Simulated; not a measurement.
Run this with the program, Python API and show what comes out.

`run_bde.py`
```python
import dft as az


def energy(molecule, charge=0, unpaired=0):
    calc = molecule.calculation().basis(gaussian="aug-cc-pVDZ").functional("hf")
    if charge:
        calc = calc.charge(charge)
    if unpaired:
        calc = calc.spin("collinear", total=unpaired)
    report = calc.run(threads=1, backend="cpu").report
    if report["published_state_doubts"]:
        print("  doubts:", report["published_state_doubts"])
    return report["free_energy_ev"]

def without(molecule, index):
    rest = az.Crystal.molecule()
    for i, site in enumerate(molecule.cartesian_sites):
        if i != index:
            rest = rest.atom(site.symbol, site.position_ang)
    return rest

geometry = (
    az.Crystal.molecule()
    .atom("C", (-1.2485, 0.5631, -0.0583))
    .atom("C", (-0.2561, -0.0601, -0.5669))
    .atom("Al", (1.2796, -0.4827, 0.5455))
    .atom("Cl", (-0.1742, -0.5604, -2.2488))
    .atom("H", (-2.1493, 0.8296, -0.7166))
    .atom("H", (-1.3121, 0.9471, 0.9649))
    .atom("H", (1.3667, -0.029, 2.0943))
    .atom("H", (2.5861, -1.2648, -0.07))
)

whole = energy(geometry, 0)
hydrogen = energy(az.Crystal.molecule().atom("H", (0, 0, 0)), 0, 1)
print(f"E(molecule) = {whole:.5f} eV, E(H) = {hydrogen:.5f} eV")
for index in [5, 7]:
    radical = energy(without(geometry, index), 0, 1)
    print(f"H{index}: homolysis {23.060548 * (radical + hydrogen - whole):.1f} kcal/mol")
    anion = energy(without(geometry, index), -1)
    print(f"H{index}: loss of a proton {23.060548 * (anion - whole):.1f} kcal/mol")
```

Output of `python run_bde.py`:
```text
E(molecule) = -21209.85749 eV, E(H) = -13.58758 eV
H5: homolysis 92.2 kcal/mol
H5: loss of a proton 393.1 kcal/mol
H7: homolysis 67.4 kcal/mol
H7: loss of a proton 388.7 kcal/mol
```

Notes:
- Total energies depend on the basis set; only differences at equal settings carry meaning.
- The geometry is a force-field or estimated start, not a minimum of this method, and the basis set is short of its limit. All parts are taken at fixed geometry, without zero-point energy.
- The expectation value of S² is noticeably off S(S+1) in at least one run, so that state is spin-contaminated.
- Hartree-Fock leaves correlation out, so bond, atomisation and ionisation energies come out well too low.
- Timing: 16 s on 1 thread of Intel(R) Xeon(R) 6975P-C (Granite Rapids), with other jobs on the host, peak memory 0.56 GiB.
